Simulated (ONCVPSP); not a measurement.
# Ga: generating and testing an ONCV potential

Task: generate the file, and judge it by its errors in other configurations, its logarithmic derivatives, its ghosts and its cutoff.

Program: ONCVPSP 4.0.1.1 (patched build). Reference atom: PBEsol, scalar-relativistic, spherical and spin-unpolarised. All values are calculated.

### 1 The design

The settings as typed:

| Item | Value |
| --- | --- |
| element | gallium (Ga, Z = 31) |
| type | optimised norm-conserving Vanderbilt (ONCV) |
| frozen core | [Ne] |
| valence charge | 21 |
| reference configuration | 3s2 3p6 3d10 4s2 4p1 |
| partial waves | 3s+4s: rc 1.25 bohr, ncon 5, nbas 9, qcut 11.1 1/bohr, 2 projectors; 3p+4p: rc 1.35 bohr, ncon 4, nbas 8, qcut 11.3 1/bohr, 2 projectors; 3d: rc 0.95 bohr, ncon 3, nbas 7, qcut 17.8 1/bohr, local |
| local potential | the d channel |
| core correction | not asked for |

An earlier all-electron run gives the scale for the radii.

All-electron outer shells of the reference configuration (PBEsol, scalar-relativistic, ld1.x):

```
shell  level (eV)  outermost node (bohr)  outermost maximum (bohr)
   2s    -1261.21                   0.07                      0.18
   2p    -1098.23                      –                      0.15
   3s     -147.78                   0.27                      0.56
   3p      -98.68                   0.24                      0.56
   3d      -19.16                      –                      0.53
   4s       -8.96                   0.81                      1.90
   4p       -2.57                   0.87                      2.53
```

### 2 The generation run

File Ga.dat:

```
# ATOM AND REFERENCE CONFIGURATION
# atsym  z   nc   nv     iexc    psfile
  Ga 31.00    3    5  -116133      upf
#
#   n    l    f
    1    0    2.00
    2    0    2.00
    2    1    6.00
    3    0    2.00
    3    1    6.00
    3    2   10.00
    4    0    2.00
    4    1    1.00
#
# PSEUDOPOTENTIAL AND OPTIMIZATION
# lmax
    2
#
#   l,   rc,      ep,       ncon, nbas, qcut
    0    1.25    0.00    5    9   11.10
    1    1.35    0.00    4    8   11.30
    2    0.95    0.00    3    7   17.80
#
# LOCAL POTENTIAL
# lloc, lpopt,  rc(5),   dvloc0
    2    5    0.95    0.00
#
# VANDERBILT-KLEINMAN-BYLANDER PROJECTORs
# l, nproj, debl
    0    2    3.20
    1    2    1.40
    2    0    1.90
#
# MODEL CORE CHARGE
# icmod, fcfact, rcfact
    0    0.00    0.00
#
# LOG DERIVATIVE ANALYSIS
# epsh1, epsh2, depsh
   -7.00    5.00    0.04
#
# OUTPUT GRID
# rlmax, drl
    6.00    0.01
#
# TEST CONFIGURATIONS
# ncnf
    4
# nvcnf
#   n    l    f
    5
    3    0    2.00
    3    1    6.00
    3    2   10.00
    4    0    2.00
    4    1    0.00
#
    5
    3    0    2.00
    3    1    6.00
    3    2   10.00
    4    0    1.00
    4    1    0.00
#
    5
    3    0    2.00
    3    1    6.00
    3    2   10.00
    4    0    0.00
    4    1    0.00
#
    5
    3    0    2.00
    3    1    6.00
    3    2   10.00
    4    0    1.00
    4    1    1.00
#
```

Command:

```console
$ oncvpsp.x < Ga.dat > Ga.out
```

What the program wrote to Ga.out (without the consistency checks and plot data):

```text
ONCVPSP  (Optimized Norm-Conservinng Vanderbilt PSeudopotential)
scalar-relativistic version 4.0.1.1, modified

#   n    l    f        energy (Ha)
    1    0    2.00    -3.7561965E+02
    2    0    2.00    -4.6348649E+01
    2    1    6.00    -4.0359209E+01
    3    0    2.00    -5.4307204E+00
    3    1    6.00    -3.6264969E+00
    3    2   10.00    -7.0419174E-01
    4    0    2.00    -3.2937413E-01
    4    1    1.00    -9.4479440E-02

Reference configufation results
  iterations    32
  all-electron total energy (Ha)   -1.94245904D+03

Begin loop to  construct optimized pseudo wave functions
and semi-local pseudopoentials for all angular momenta

Calculating optimized projector #   1

 for l=   0

    Fraction of norm inside rc  0.978012
    Optimizing pswf for qcut=  11.09 a_B^-1,  ecut=  61.49 Ha
    Residual kinetic energy error=  2.74D-06 Ha

    Energy error per electron        Cutoff
         Ha          eV             Ha
         0.01000     0.27211       28.27
         0.00100     0.02721       41.71
         0.00010     0.00272       50.48
         0.00001     0.00027       57.26

Calculating optimized projector #   2

 for l=   0

    Fraction of norm inside rc  0.074864
    Optimizing pswf for qcut=  11.09 a_B^-1,  ecut=  61.49 Ha
    Residual kinetic energy error=  2.29D-06 Ha

    Energy error per electron        Cutoff
         Ha          eV             Ha
         0.01000     0.27211       12.20
         0.00100     0.02721       36.48
         0.00010     0.00272       47.90
         0.00001     0.00027       56.40

Calculating optimized projector #   1

 for l=   1

    Fraction of norm inside rc  0.976007
    Optimizing pswf for qcut=  11.31 a_B^-1,  ecut=  64.00 Ha
    Residual kinetic energy error=  2.74D-07 Ha

    Energy error per electron        Cutoff
         Ha          eV             Ha
         0.01000     0.27211       36.66
         0.00100     0.02721       44.93
         0.00010     0.00272       51.46
         0.00001     0.00027       56.72

Calculating optimized projector #   2

 for l=   1

    Fraction of norm inside rc  0.033674
    Optimizing pswf for qcut=  11.31 a_B^-1,  ecut=  64.00 Ha
    Residual kinetic energy error=  7.71D-08 Ha

    Energy error per electron        Cutoff
         Ha          eV             Ha
         0.01000     0.27211       24.81
         0.00100     0.02721       35.88
         0.00010     0.00272       45.34
         0.00001     0.00027       52.39

Calculating optimized projector #   1

 for l=   2

    Fraction of norm inside rc  0.711359
    Optimizing pswf for qcut=  17.80 a_B^-1,  ecut= 158.49 Ha
    Residual kinetic energy error=  3.36D-07 Ha

    Energy error per electron        Cutoff
         Ha          eV             Ha
         0.01000     0.27211       98.31
         0.00100     0.02721      116.08
         0.00010     0.00272      130.77
         0.00001     0.00027      142.71

Construct Vanderbilt / Kleinmman-Bylander projectors

B matrix Hermiticity error, ll=   0
   1   2    7.5528E-04

  Orthonormal projector coefficients  5.9174E+01  1.5496E+01

B matrix Hermiticity error, ll=   1
   1   2    3.0995E-04

  Orthonormal projector coefficients  1.6999E+01 -3.5675E+00

Pseudoatom total energy -256.689128

Diagnostic tests using Vanderbilt-Kleinman-Bylander pseudopotentials
  1 or more projectors used as specified by nproj input data

   l    rcore       rmatch      e in        delta e   norm test  slope test

   0   1.2502821   1.2882434  -5.4307204   0.0000116   1.0002407   1.0002055
   0   1.2502821   1.2882434  -0.3293741   0.0000061   1.0000427   1.0000327

   1   1.3513933   1.3924246  -3.6264969  -0.0000042   1.0002845   1.0002697
   1   1.3513933   1.3924246  -0.0944794   0.0000044   1.0000425   1.0000370

   2   0.9552101   0.9842123  -0.7041917  -0.0000133   0.9999972   1.0000171

 Testing for bound ghosts
   n   l    E NL Schr. Eq   E Basis Diag.   E Cutoff

   1   0       -5.430709       -5.430705    224.71
   2   0       -0.329368       -0.236430    224.71

   2   1       -3.626501       -3.626478    166.98
   3   1       -0.094475        0.061118    166.98

 Testing for highly-localized positive-energy ghosts
       l    <radius>/rc     E Basis Diag.   E Cutoff

       0        0.831094       39.908900    224.71  WARNING - GHOST(+)

Test configuration 0

   n   l     f        eae           eps        diff
   1   0  2.0000 -375.61965393
   2   0  2.0000  -46.34864928
   2   1  6.0000  -40.35920948
   3   0  2.0000   -5.43072042   -5.43070877    1.16D-05
   3   1  6.0000   -3.62649692   -3.62650115   -4.24D-06
   3   2 10.0000   -0.70419174   -0.70420509   -1.33D-05
   4   0  2.0000   -0.32937413   -0.32936798    6.15D-06
   4   1  1.0000   -0.09447944   -0.09447508    4.36D-06

    Total energies and differences
      AE_ref= -1.94245904D+03  AE_tst= -1.94245904D+03  dif=  0.00D+00
      PS_ref= -2.56689128D+02  PS_tst= -2.56689128D+02  dif= -1.14D-13
      PSP excitation error=  1.14D-13

Test configuration 1

   n   l     f        eae           eps        diff
   1   0  2.0000 -375.92733777
   2   0  2.0000  -46.65355864
   2   1  6.0000  -40.66447422
   3   0  2.0000   -5.73608184   -5.73591799    1.64D-04
   3   1  6.0000   -3.93199529   -3.93191731    7.80D-05
   3   2 10.0000   -1.00907077   -1.00908491   -1.41D-05
   4   0  2.0000   -0.60131681   -0.60130262    1.42D-05

    Total energies and differences
      AE_ref= -1.94245904D+03  AE_tst= -1.94225032D+03  dif=  2.09D-01
      PS_ref= -2.56689128D+02  PS_tst= -2.56480380D+02  dif=  2.09D-01
      PSP excitation error= -2.00D-05

Test configuration 2

   n   l     f        eae           eps        diff
   1   0  2.0000 -376.37605627
   2   0  2.0000  -47.09223196
   2   1  6.0000  -41.10399110
   3   0  2.0000   -6.17882276   -6.17843317    3.90D-04
   3   1  6.0000   -4.37474556   -4.37470928    3.63D-05
   3   2 10.0000   -1.44746884   -1.44778023   -3.11D-04
   4   0  1.0000   -0.95668758   -0.95661557    7.20D-05

    Total energies and differences
      AE_ref= -1.94245904D+03  AE_tst= -1.94147356D+03  dif=  9.85D-01
      PS_ref= -2.56689128D+02  PS_tst= -2.55703582D+02  dif=  9.86D-01
      PSP excitation error= -6.42D-05

Test configuration 3

psatom: WARNING lschvkbb convergence error n,l,iter=   3   1   4
ea(ii),et,emin,emax -1.028587E-01 -1.131446E-01 -1.131446E-01 -1.131446E-01
run_config: WARNING for fully non-local PS atom, stg. 1
 WARNING no output for configuration 4

Test configuration 4

   n   l     f        eae           eps        diff
   1   0  2.0000 -375.99666368
   2   0  2.0000  -46.71953091
   2   1  6.0000  -40.73053345
   3   0  2.0000   -5.80516360   -5.80498490    1.79D-04
   3   1  6.0000   -4.00098021   -4.00104236   -6.22D-05
   3   2 10.0000   -1.07587272   -1.07609815   -2.25D-04
   4   0  1.0000   -0.64128132   -0.64124210    3.92D-05
   4   1  1.0000   -0.36571046   -0.36569474    1.57D-05

    Total energies and differences
      AE_ref= -1.94245904D+03  AE_tst= -1.94197818D+03  dif=  4.81D-01
      PS_ref= -2.56689128D+02  PS_tst= -2.56208238D+02  dif=  4.81D-01
      PSP excitation error= -2.89D-05
```

It took 3.6 s on 1 thread of Intel Xeon Platinum 8488C, shared host.

All-electron and pseudo partial waves u(r) = r·R(r), from the program's wave files:

```csv
r (bohr),3s AE,3s PS,3p AE,3p PS
0.068,-0.0772,0.2259,-0.5332,0.0472
0.135,-0.7231,0.4430,-0.6650,0.1778
0.202,-0.5407,0.6488,-0.2941,0.3720
0.270,0.0319,0.8389,0.2375,0.6035
0.338,0.6121,1.0017,0.7081,0.8362
0.405,1.0337,1.1273,1.0360,1.0364
0.473,1.2820,1.2126,1.2277,1.1872
0.540,1.3776,1.2512,1.3029,1.2724
0.608,1.3674,1.2448,1.2972,1.2940
0.675,1.2899,1.1976,1.2385,1.2590
0.742,1.1759,1.1178,1.1492,1.1821
0.810,1.0439,1.0135,1.0429,1.0769
0.878,0.9097,0.8966,0.9318,0.9593
0.945,0.7834,0.7789,0.8244,0.8428
1.013,0.6658,0.6647,0.7213,0.7315
1.080,0.5624,0.5622,0.6279,0.6324
1.148,0.4706,0.4705,0.5424,0.5437
1.215,0.3926,0.3925,0.4673,0.4675
1.283,0.3251,0.3251,0.4002,0.4001
1.350,0.2690,0.2689,0.3424,0.3423
1.418,0.2212,0.2211,0.2916,0.2915
1.485,0.1819,0.1819,0.2483,0.2482
1.553,0.1488,0.1487,0.2105,0.2104
1.620,0.1219,0.1218,0.1786,0.1786
1.688,0.0993,0.0992,0.1510,0.1509
1.755,0.0810,0.0810,0.1278,0.1278
```

### 3 The configuration tests of the same run

1 test gave no usable energy difference (3s2 3p6 3d10 4s0 4p0).

Energies count from the reference configuration 3s2 3p6 3d10 4s2 4p1; the error is all-electron less pseudo.

| valence configuration | charge | ΔE all-electron (eV) | error AE − PS (meV) |
| --- | --- | --- | --- |
| 3s2 3p6 3d10 4s2 4p0 | +1 | 5.680 | -0.5 |
| 3s2 3p6 3d10 4s1 4p0 | +2 | 26.816 | -1.7 |
| 3s2 3p6 3d10 4s1 4p1 | +1 | 13.085 | -0.8 |

### 4 Scattering by logarithmic derivatives

Taken from the files of the generation run. The phase is arctan(r·R′/R) of the radial function R, unwrapped, with energies in Ha. A pole is an energy at which the radial function vanishes at the test radius. The pseudo phase is shifted by a multiple of π to meet the all-electron one at the reference energy. Levels narrower than the energy grid can be missing from the poles. The last column is the largest difference on the grid between −0.5 and +0.5 Ha.

| channel | radius (bohr) | reference (Ha) | poles AE | poles PS | window around the reference with phases within 0.05 rad (Ha) | largest difference near zero (rad) |
| --- | --- | --- | --- | --- | --- | --- |
| s | 1.27 | -0.33 | -5.08 | -5.08 | the whole range | 0.000 |
| p | 1.37 | -0.09 | -3.35 | -3.35 | the whole range | 0.000 |
| d | 0.97 | -0.70 | 1.33 | 1.47 | below 3.2 | 0.006 |

Phases (rad) along the scan:

```
E (Ha)    d AE    d PS    s AE    s PS
 -6.96   1.155   1.165   1.097   1.097
 -6.32   1.118   1.131   0.799   0.800
 -5.68   1.071   1.086  -0.950  -0.950
 -5.04   1.008   1.026  -1.587  -1.587
 -4.40   0.920   0.942  -1.734  -1.734
 -3.76   0.786   0.813  -1.816  -1.816
 -3.12   0.568   0.601  -1.885  -1.885
 -2.48   0.194   0.228  -1.957  -1.957
 -1.84  -0.353  -0.333  -2.047  -2.047
 -1.20  -0.853  -0.850  -2.171  -2.171
 -0.56  -1.168  -1.168  -2.362  -2.362
  0.08  -1.358  -1.354  -2.674  -2.674
  0.72  -1.483  -1.473  -3.147  -3.147
  1.36  -1.575  -1.559  -3.651  -3.650
  2.00  -1.651  -1.626  -4.006  -4.005
  2.64  -1.719  -1.683  -4.221  -4.219
  3.28  -1.786  -1.735  -4.354  -4.353
  3.92  -1.858  -1.787  -4.444  -4.442
  4.56  -1.943  -1.841  -4.508  -4.506
```

### 5 Plane-wave cutoff and ghosts

Read off the output, the cutoffs (Ha) at which the residual kinetic energy of the hardest occupied pseudo-wave falls to 1 and 0.1 mHa per electron: 116 Ha and 131 Ha.

The program's own ghost test: no bound ghost flagged; GHOST(+) flagged for s at 1086.0 eV.

Cutoff (Ha) at which the first wave of each channel reaches a given error (Ha per electron):

```
  error     s     p      d
1.0e-02  28.3  36.7   98.3
3.2e-03  36.0  41.0  107.4
1.0e-03  41.7  44.9  116.1
3.2e-04  46.2  48.4  124.2
1.0e-04  50.5  51.5  130.8
3.2e-05  53.9  54.3  137.5
1.0e-05  57.3  56.7  142.7
```

### 6 Summary of results

| quantity | value |
| --- | --- |
| cutoffs for 1 and 0.1 mHa per electron, occupied waves | 116 Ha and 131 Ha |
| bound ghosts | none found |
| GHOST(+) flags | s at 1086 eV |
| largest test error (AE − PS) | -1.7 meV, for 3s2 3p6 3d10 4s1 4p0 (1 test unsolved) |
| largest phase difference near zero energy, channels read | 0.006 rad |

In words: By total energies transferability is very good where solved: the largest error is 1.7 meV on 26.8 eV, for 3s2 3p6 3d10 4s1 4p0. Of the tests 1 gave no usable energy difference, which is a warning in itself. By its cutoff, 116 Ha for the looser tolerance, it is very hard. At the looser tolerance the 3d wave is the slowest; 3p needs 45 Ha. The program's ghost test flags no bound state. Near zero energy the phases of the channels with partial waves agree within 0.006 rad. The program also flags highly localised states, GHOST(+) (s).
